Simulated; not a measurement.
# ZrBr: one candidate structure, part 3 of 4

Aim: relax ZrBr from this start, FeB type (Pnma, No. 62), and see where it ends.

DFT PBE, scalar-relativistic, plane waves, PAW. Earlier steps stand in the parts before.

### Step 4. Coarse relaxation

input.yaml reads:

```yaml
crystal:
  lattice:
    - [3.7069017248, 0.0, 0.0]
    - [0.0, 4.4840281122, 0.0]
    - [0.0, 0.0, 7.3084849967]
  atoms:
    - { symbol: Zr, position: [0.0, 0.0, 0.4861787601] }
    - { symbol: Zr, position: [0.5, 0.5, 0.5138212399] }
    - { symbol: Br, position: [0.0, 0.5, 0.2290476913] }
    - { symbol: Br, position: [0.5, 0.0, 0.7709523087] }
basis:
  ecutwfc: 420
kpoints:
  mp_grid: { grid: [6, 4, 4] }
hamiltonian:
  xc: pbe
scf:
  occupations: { method: gaussian, width: 0.1 }
  lower_state_search: "off"
output:
  forces: true
  stress: true
  eigenvalues: true
relax:
  adjacent_minimum: "off"
  f_tol: 0.04
  max_steps: 70
  cell: { stress_tol: 0.4 }
```

Launch:

```sh
dft run input.yaml --threads 1 --pin off --max-ram 2560MiB --backend cpu --events-out ev --progress --plain --runs-dir out
```

Output:

```text
Warning: RAYON_NUM_THREADS=1 ignored (pool sized by the plan → 1); use --threads N
Engine: dft, aarch64-unknown-linux-gnu
Pseudopotentials: kind: paw
Pseudopotential: Zr, paw, valence charge 12, recommended cutoff 420 eV (normal), Zr.paw
Pseudopotential: Br, paw, valence charge 7, recommended cutoff 420 eV (normal), Br.paw
Functional definition: PBE
  parameter kappa = 0.804
  parameter beta = 0.06672455060314922
  exchange = pbe_x(kappa = kappa, mu = beta*pi^2/3)
  correlation = pbe_c(beta = beta)
Crystal: 4 atoms, lattice volume = 121.481 Å³
Basis set: ecut = 420 eV, 2403 PW (Γ), exchange–correlation on 50×60×100 points (8 copies of the dense FFT grid, shifted against one another)
Bands: 23, of which v1, the nominal top of the filled ones, is band 19 counted from 1 (18 counted from 0)
Symmetry: 8 space group operations
Space group: Pmmn (ITA 59), of the structure as read, at distance tolerance 5.0e-5 Å
k-points: 36 of 96
Non-local potential: Zr, projectors of the file, l = 0: 3, l = 1: 2, l = 2: 2, l = 3: 2
Non-local potential: Br, projectors of the file, l = 0: 2, l = 1: 2, l = 2: 2
PAW form: soft (Blöchl's): semilocal exchange-correlation on the pseudo side does not see the compensation charge
PAW one-centre angular grid: Zr, 590 points (default); XC on 64 Gauss nodes
PAW one-centre angular grid: Br, 110 points (default); XC on 64 Gauss nodes
Initial density: superposition of atomic densities (neutral atoms: chi_scale 0, normalization atom), corrected by the library's trained network
Initial wavefunctions: pseudopotential atomic-orbital guess
Functional: x = pbe(κ = 0.804, μ = 0.2195149727645171), c = pbe(β = 0.06672455060314922)
SCF iter   1: F=—  HF=-13936.353277 eV  |F-HF|=—  |Δ(HF+E_count)|=         —  Δρ=6.82e-3  dr2=5.66e-2  ethr=1.77e-3  ⟨swp⟩=6.0  Hψ=3991  notcnv=0
preconditioner: auto → LDOS  [insulator: Δε(μ)=0.262 eV  Ē_g=7.773 eV  σ=0.100 eV  W_gap=0.75  n_scr=24 (ndim 8)  ℏωp=15.8 eV  f_vac=0.152  D(μ)=1.62/eV (n_scr^D=4)  ε∞_Penn≈5.1  β→1.0]
SCF iter   2: F=—  HF=-13936.360184 eV  |F-HF|=—  |Δ(HF+E_count)|=   6.91e-3  Δρ=2.82e-3  dr2=3.16e-2  ethr=1.49e-4  ⟨swp⟩=2.0  Hψ=1587  notcnv=0  defer=3
SCF iter   3: F=—  HF=-13936.353673 eV  |F-HF|=—  |Δ(HF+E_count)|=   6.51e-3  Δρ=1.49e-3  dr2=9.82e-3  ethr=8.30e-5  ⟨swp⟩=2.0  Hψ=1212  notcnv=0  defer=3
SCF iter   4: F=—  HF=-13936.351831 eV  |F-HF|=—  |Δ(HF+E_count)|=   1.84e-3  Δρ=6.00e-4  dr2=7.08e-4  ethr=2.58e-5  ⟨swp⟩=2.0  Hψ=1134  notcnv=0  defer=3
SCF iter   5: F=—  HF=-13936.351609 eV  |F-HF|=—  |Δ(HF+E_count)|=   2.22e-4  Δρ=1.57e-4  dr2=3.84e-5  ethr=1.86e-6  ⟨swp⟩=2.0  Hψ=1168  notcnv=0  defer=3
SCF iter   6: F=—  HF=-13936.351655 eV  |F-HF|=—  |Δ(HF+E_count)|=   4.55e-5  Δρ=3.21e-5  dr2=1.23e-6  ethr=1.01e-7  ⟨swp⟩=2.2  Hψ=1304  notcnv=0  defer=3
SCF iter   7: F=-13936.351655 eV  HF=-13936.351655 eV  |F-HF|=7.91e-9  |Δ(HF+E_count)|=   1.59e-7  Δρ=4.55e-6  dr2=1.75e-8  ethr=2.63e-10  ⟨swp⟩=5.4  Hψ=4735  notcnv=0
SCF 1 converged in 7 iterations: F = -13936.351655 eV  dr2 = 1.75e-8
relax step   1: F+E_penalty+E_count = -13936.35165481 eV  Δ(F+E_penalty+E_count) = +0.000e0 eV  max|allowed force component| = 4.133e-2 eV/Å  Δτ_max = 0.0000 Å  P = +0.144 GPa  Ω = 121.481 Å³  (7 SCF iters, dr2 threshold 1.00e-7 eV, accepted)
Crystal: 4 atoms, lattice volume = 122.606 Å³
Basis set: ecut = 420 eV, 2407 PW (Γ), exchange–correlation on 50×60×100 points (8 copies of the dense FFT grid, shifted against one another)
Initial density: handed on by an earlier stage of this run
Initial wavefunctions: those handed on with the density
iter 1 solved again at ethr=2.44e-5 eV; its pass at ethr=3.10e-3 eV (dr2=9.26e-3 eV) is discarded
SCF iter   1: F=—  HF=-13936.355417 eV  |F-HF|=—  |Δ(HF+E_count)|=         —  Δρ=2.89e-3  dr2=8.97e-3  ethr=2.44e-5  ⟨swp⟩=2.0  Hψ=5308  notcnv=0
preconditioner: auto → LDOS  [insulator: Δε(μ)=0.222 eV  Ē_g=7.813 eV  σ=0.100 eV  W_gap=0.75  n_scr=24 (ndim 8)  ℏωp=15.7 eV  f_vac=0.154  D(μ)=1.82/eV (n_scr^D=4)  ε∞_Penn≈5.1  β→1.0]
SCF iter   2: F=—  HF=-13936.356721 eV  |F-HF|=—  |Δ(HF+E_count)|=   1.30e-3  Δρ=1.53e-3  dr2=7.86e-3  ethr=2.36e-5  ⟨swp⟩=2.0  Hψ=1446  notcnv=0
SCF iter   3: F=—  HF=-13936.354666 eV  |F-HF|=—  |Δ(HF+E_count)|=   2.06e-3  Δρ=4.31e-4  dr2=6.13e-4  ethr=2.07e-5  ⟨swp⟩=2.4  Hψ=1313  notcnv=0
SCF iter   4: F=—  HF=-13936.354578 eV  |F-HF|=—  |Δ(HF+E_count)|=   8.74e-5  Δρ=1.45e-4  dr2=2.27e-5  ethr=1.61e-6  ⟨swp⟩=2.0  Hψ=1178  notcnv=0
SCF iter   5: F=—  HF=-13936.354604 eV  |F-HF|=—  |Δ(HF+E_count)|=   2.52e-5  Δρ=3.11e-5  dr2=1.34e-6  ethr=5.99e-8  ⟨swp⟩=2.0  Hψ=1439  notcnv=0
SCF iter   6: F=-13936.354605 eV  HF=-13936.354605 eV  |F-HF|=3.59e-8  |Δ(HF+E_count)|=   1.54e-6  Δρ=8.02e-6  dr2=8.54e-8  ethr=1.05e-9  ⟨swp⟩=7.0  Hψ=4165  notcnv=0
SCF 2 converged in 6 iterations: F = -13936.354605 eV  dr2 = 8.54e-8
relax step   2: F+E_penalty+E_count = -13936.35460508 eV  Δ(F+E_penalty+E_count) = -2.950e-3 eV  max|allowed force component| = 2.786e-1 eV/Å  Δτ_max = 0.0361 Å  P = -0.163 GPa  Ω = 122.606 Å³  energy of the carried Pulay correction = -9.730e-5 eV  (6 SCF iters, dr2 threshold 4.00e-7 eV, accepted)
Crystal: 4 atoms, lattice volume = 122.235 Å³
Basis set: ecut = 420 eV, 2379 PW (Γ), exchange–correlation on 50×60×100 points (8 copies of the dense FFT grid, shifted against one another)
iter 1 solved again at ethr=1.81e-5 eV; its pass at ethr=3.10e-3 eV (dr2=6.87e-3 eV) is discarded
SCF iter   1: F=—  HF=-13936.361808 eV  |F-HF|=—  |Δ(HF+E_count)|=         —  Δρ=2.60e-3  dr2=6.82e-3  ethr=1.81e-5  ⟨swp⟩=2.2  Hψ=5192  notcnv=0
preconditioner: auto → LDOS  [insulator: Δε(μ)=0.357 eV  Ē_g=7.795 eV  σ=0.100 eV  W_gap=0.79  n_scr=24 (ndim 8)  ℏωp=15.8 eV  f_vac=0.152  D(μ)=1.74/eV (n_scr^D=4)  ε∞_Penn≈5.1  β→1.0]
SCF iter   2: F=—  HF=-13936.360684 eV  |F-HF|=—  |Δ(HF+E_count)|=   1.12e-3  Δρ=1.22e-3  dr2=2.63e-3  ethr=1.80e-5  ⟨swp⟩=2.0  Hψ=1443  notcnv=0
SCF iter   3: F=—  HF=-13936.359691 eV  |F-HF|=—  |Δ(HF+E_count)|=   9.93e-4  Δρ=2.76e-4  dr2=1.88e-4  ethr=6.93e-6  ⟨swp⟩=2.0  Hψ=1440  notcnv=0
SCF iter   4: F=—  HF=-13936.359650 eV  |F-HF|=—  |Δ(HF+E_count)|=   4.04e-5  Δρ=8.76e-5  dr2=2.13e-5  ethr=4.94e-7  ⟨swp⟩=2.0  Hψ=1140  notcnv=0
SCF iter   5: F=—  HF=-13936.359645 eV  |F-HF|=—  |Δ(HF+E_count)|=   4.93e-6  Δρ=2.16e-5  dr2=5.25e-7  ethr=5.61e-8  ⟨swp⟩=2.2  Hψ=1254  notcnv=0
SCF iter   6: F=-13936.359645 eV  HF=-13936.359645 eV  |F-HF|=4.40e-9  |Δ(HF+E_count)|=   1.63e-7  Δρ=6.17e-6  dr2=6.00e-8  ethr=1.05e-9  ⟨swp⟩=5.9  Hψ=3594  notcnv=0
SCF 3 converged in 6 iterations: F = -13936.359645 eV  dr2 = 6.00e-8
relax step   3: F+E_penalty+E_count = -13936.35964537 eV  Δ(F+E_penalty+E_count) = -5.040e-3 eV  max|allowed force component| = 1.327e-1 eV/Å  Δτ_max = 0.0281 Å  P = -0.100 GPa  Ω = 122.235 Å³  energy of the carried Pulay correction = -6.529e-5 eV  (6 SCF iters, dr2 threshold 4.00e-7 eV, accepted)
Crystal: 4 atoms, lattice volume = 121.997 Å³
iter 1 solved again at ethr=3.51e-6 eV; its pass at ethr=3.10e-3 eV (dr2=1.33e-3 eV) is discarded
SCF iter   1: F=—  HF=-13936.362410 eV  |F-HF|=—  |Δ(HF+E_count)|=         —  Δρ=9.07e-4  dr2=1.34e-3  ethr=3.51e-6  ⟨swp⟩=2.0  Hψ=5104  notcnv=0
preconditioner: auto → LDOS  [insulator: Δε(μ)=0.310 eV  Ē_g=7.805 eV  σ=0.100 eV  W_gap=0.79  n_scr=24 (ndim 8)  ℏωp=15.8 eV  f_vac=0.152  D(μ)=1.74/eV (n_scr^D=4)  ε∞_Penn≈5.1  β→1.0]
SCF iter   2: F=—  HF=-13936.362346 eV  |F-HF|=—  |Δ(HF+E_count)|=   6.41e-5  Δρ=5.55e-4  dr2=1.19e-3  ethr=3.51e-6  ⟨swp⟩=2.0  Hψ=1446  notcnv=0
SCF iter   3: F=—  HF=-13936.362043 eV  |F-HF|=—  |Δ(HF+E_count)|=   3.03e-4  Δρ=1.49e-4  dr2=9.00e-5  ethr=3.14e-6  ⟨swp⟩=2.2  Hψ=1245  notcnv=0
SCF iter   4: F=—  HF=-13936.362030 eV  |F-HF|=—  |Δ(HF+E_count)|=   1.33e-5  Δρ=3.96e-5  dr2=1.69e-6  ethr=2.37e-7  ⟨swp⟩=2.0  Hψ=1173  notcnv=0
SCF iter   5: F=-13936.362030 eV  HF=-13936.362030 eV  |F-HF|=5.49e-8  |Δ(HF+E_count)|=   2.21e-7  Δρ=1.09e-5  dr2=9.18e-8  ethr=1.05e-9  ⟨swp⟩=6.6  Hψ=3982  notcnv=0
SCF 4 converged in 5 iterations: F = -13936.362030 eV  dr2 = 9.18e-8
relax step   4: F+E_penalty+E_count = -13936.36202986 eV  Δ(F+E_penalty+E_count) = -2.384e-3 eV  max|allowed force component| = 1.273e-2 eV/Å  Δτ_max = 0.0082 Å  P = +0.028 GPa  Ω = 121.997 Å³  energy of the carried Pulay correction = -4.478e-5 eV  (5 SCF iters, dr2 threshold 4.00e-7 eV, accepted)
Basis set: ecut = 420 eV, 2403 PW (Γ), exchange–correlation on 54×60×100 points (8 copies of the dense FFT grid, shifted against one another)
Initial wavefunctions: pseudopotential atomic-orbital guess (no wavefunctions were taken with the density)
iter 1 solved again at ethr=5.41e-8 eV; its pass at ethr=3.10e-3 eV (dr2=2.05e-5 eV) is discarded
SCF iter   1: F=—  HF=-13936.362067 eV  |F-HF|=—  |Δ(HF+E_count)|=         —  Δρ=2.72e-5  dr2=1.59e-7  ethr=5.41e-8  ⟨swp⟩=4.2  Hψ=7084  notcnv=0
preconditioner: auto → LDOS  [insulator: Δε(μ)=0.314 eV  Ē_g=7.809 eV  σ=0.100 eV  W_gap=0.79  n_scr=24 (ndim 8)  ℏωp=15.8 eV  f_vac=0.152  D(μ)=1.74/eV (n_scr^D=4)  ε∞_Penn≈5.1  β→1.0]
SCF iter   2: F=—  HF=-13936.362077 eV  |F-HF|=—  |Δ(HF+E_count)|=   9.97e-6  Δρ=3.83e-6  dr2=1.90e-8  ethr=4.18e-10  ⟨swp⟩=2.0  Hψ=1514  notcnv=0
SCF iter   3: F=—  HF=-13936.362077 eV  |F-HF|=—  |Δ(HF+E_count)|=   5.73e-9  Δρ=2.74e-6  dr2=2.78e-8  ethr=6.74e-12  ⟨swp⟩=7.3  Hψ=4108  notcnv=0
SCF iter   4: F=-13936.362077 eV  HF=-13936.362077 eV  |F-HF|=5.48e-10  |Δ(HF+E_count)|=   7.39e-9  Δρ=5.76e-7  dr2=5.95e-10  ethr=6.74e-12  ⟨swp⟩=3.8  Hψ=3457  notcnv=0
SCF 5 converged in 4 iterations: F = -13936.362077 eV  dr2 = 5.95e-10
relax step   5: F+E_penalty+E_count = -13936.36207716 eV  Δ(F+E_penalty+E_count) = -4.730e-5 eV  max|allowed force component| = 1.278e-2 eV/Å  Δτ_max = 0.0000 Å  P = +0.028 GPa  Ω = 121.997 Å³  stress off target by 7.64e-2 GPa  SCF on the basis re-selected at this cell (its energy is not comparable with the rows above)  (4 SCF iters)
basis re-selected at this cell: Δ(F+E_penalty+E_count) = -4.730e-5 eV, ΔP = +0.000 GPa vs the last step (what re-selecting the basis moved, of the pressure what is left beyond the Pulay correction that the steps carried, after the strain that the cell walked since its last selection, with what the two solves' SCF thresholds leave and, on support functions, any second-order correction that the steps lacked; it is no measure of the basis error at this ecutwfc). The dense FFT grid was sized anew with the basis: this SCF ran on 27×30×50 points, the steps before it on 25×30×50, so part of this shift can come from that change (see relax.cell in the input reference). This SCF's stress stands 7.64e-2 GPa from its target on what of the cell is left free (relax.cell.stress_tol is 4.00e-1 GPa) and its largest allowed force component is 1.28e-2 eV/Å (relax.f_tol is 4.00e-2 eV/Å): within both
SCF converged after 4 iterations
Free energy (F): -13936.362077 eV
Harris-Foulkes:  -13936.362077 eV  (|F-HF|=5.48e-10)
Internal energy: -13936.353382 eV  (E = F + TS)
E sigma→0 (E₀):  -13936.357729 eV
Entropy (-TS):   -0.008696 eV (-2.174 meV/atom)
Fermi energy:    7.654914 eV
--- Per-component energies (eV) ---
  E_band       = -363.749945
  E_kinetic    = 936.358086
  E_local      = -3282.898296  (includes V_loc(G=0)·N_el)
  E_nonlocal   = 302.910391
  E_hartree    = 1227.071640
  E_xc         = -852.084268
  E_vxc        = -588.991800  (∫ρ·V_xc dr)
  E_paw        = -10402.580460  (= ΣΔE_a)
  E_vpaw       = -185.272384  (= ΣTr[D̂ρ^β])
  E_aug_tail   = 0.000051  (compensation charges beyond the density's cutoff)
  E_ewald      = -1865.130526
  E_smearing   = -0.008696  (= −TS)
  E_closure    = -0.000000  (closes the sum)
  Σ components = -13936.362077   (vs F -13936.362077, Δ=0.00e0)
--- Forces (eV/Å), atoms counted from 1 ---
  atom   1  Zr    -0.00000000    -0.00000000    -0.01277656
  atom   2  Zr     0.00000000     0.00000000     0.01277656
  atom   3  Br    -0.00000000    -0.00000000     0.00658642
  atom   4  Br     0.00000000     0.00000000    -0.00658642
  max |Σ_I F_I| component: 2.60e-18 eV/Å
--- Stress (GPa, compression-positive) ---
       -0.000089      -0.000000       0.000000
       -0.000000       0.076427      -0.000000
        0.000000      -0.000000       0.006355
  P = ⅓ Tr σ = 0.0276 GPa (0.276 kbar)
--- Band table (eV; the first three rows and the last of 36) ---
  k-point 0: bands = ["-41.3311", "-41.0481", "-19.8348", "-19.6657", "-19.5696", "-19.3362", "-18.7362", "-18.6250", "-9.3618", "-9.1096", "1.4164", "2.1564", "2.2730", "2.8520", "3.0566", "3.5214", "6.0568", "6.1078", "6.1545", "7.9303", "8.9573", "8.9587", "9.5071"]
  k-point 1: bands = ["-41.3311", "-41.0481", "-19.8348", "-19.6657", "-19.5696", "-19.3362", "-18.7362", "-18.6250", "-9.3364", "-9.1363", "1.5054", "2.0228", "2.2214", "2.9224", "3.0219", "3.5648", "6.0577", "6.1079", "6.2719", "8.0783", "8.8682", "9.0032", "9.4651"]
  k-point 2: bands = ["-41.3311", "-41.0481", "-19.8348", "-19.6658", "-19.5696", "-19.3362", "-18.7362", "-18.6250", "-9.3013", "-9.1726", "1.7354", "1.7501", "2.1784", "2.9846", "2.9920", "3.6034", "6.0755", "6.1080", "6.3654", "8.3055", "8.7819", "9.0425", "9.4251"]
  k-point 35: bands = ["-41.1840", "-41.1840", "-19.9142", "-19.9142", "-19.4741", "-19.4741", "-18.5909", "-18.5909", "-9.0243", "-9.0243", "1.7714", "1.7714", "2.4067", "2.4067", "2.4307", "2.4307", "6.4847", "6.4847", "7.0005", "7.0005", "10.4114", "10.4114", "10.9754"]
--- Relaxed structure (4 steps of the walk, 4 accepted, 1 SCFs on fresh bases) ---
  F+E_penalty+E_count = -13936.36207716 eV   max|allowed force component| = 1.278e-2 eV/Å   (the final SCF, on the basis selected at the relaxed cell)
  cell:  # Å, volume = 121.9974 Å³
    - [3.793225354077735, 1.4415043980479438e-34, 9.009402487799649e-35]
    - [1.7437058558804011e-34, 4.390999307405841, -4.6184640909077556e-18]
    - [1.7762834787552387e-34, -7.52760122630817e-18, 7.324506764644653]
  atoms:
    - { symbol: Zr, position: [0.0, 2.0191917142184208e-19, 0.48841047281728167] }
    - { symbol: Zr, position: [0.5, 0.5, 0.5115895271827183] }
    - { symbol: Br, position: [1.3363823550460978e-51, 0.5, 0.2291176678328687] }
    - { symbol: Br, position: [0.5, -6.331282438998763e-21, 0.7708823321671314] }
```

Wall time 28 s (1 thread of Arm Neoverse V2, shared host); peak memory 0.4 GiB.

The steps of the relaxation:

```
step  energy from step 1 (eV/cell)  largest force component (eV/Å)  pressure (GPa)  volume (Å³)
   1                        0.0000                          0.0413            0.14       121.48
   2                       -0.0030                          0.2786           -0.16       122.61
   3                       -0.0080                          0.1327           -0.10       122.23
   4                       -0.0104                          0.0127            0.03       122.00
   5                       -0.0104                          0.0128            0.03       122.00
```

Step 1 is the start. Step 5 repeats the geometry before it on a plane-wave basis chosen anew for that cell, so its energy need not be comparable with the rows above.

|  | before | after | change |
| --- | --- | --- | --- |
| a (Å) | 3.707 | 3.793 | +2.3 % |
| b (Å) | 4.484 | 4.391 | -2.1 % |
| c (Å) | 7.308 | 7.325 | +0.2 % |
| volume (Å³/atom) | 30.37 | 30.50 | +0.4 % |
| shortest distance (Å) | 2.787 | 2.807 | +0.7 % |
| space group (0.01 Å) | Pmmn | Pmmn | same |

The run keeps the 8 symmetry operations of the start, so it could not have lowered the symmetry.

(Continued in part 4 of 4.)
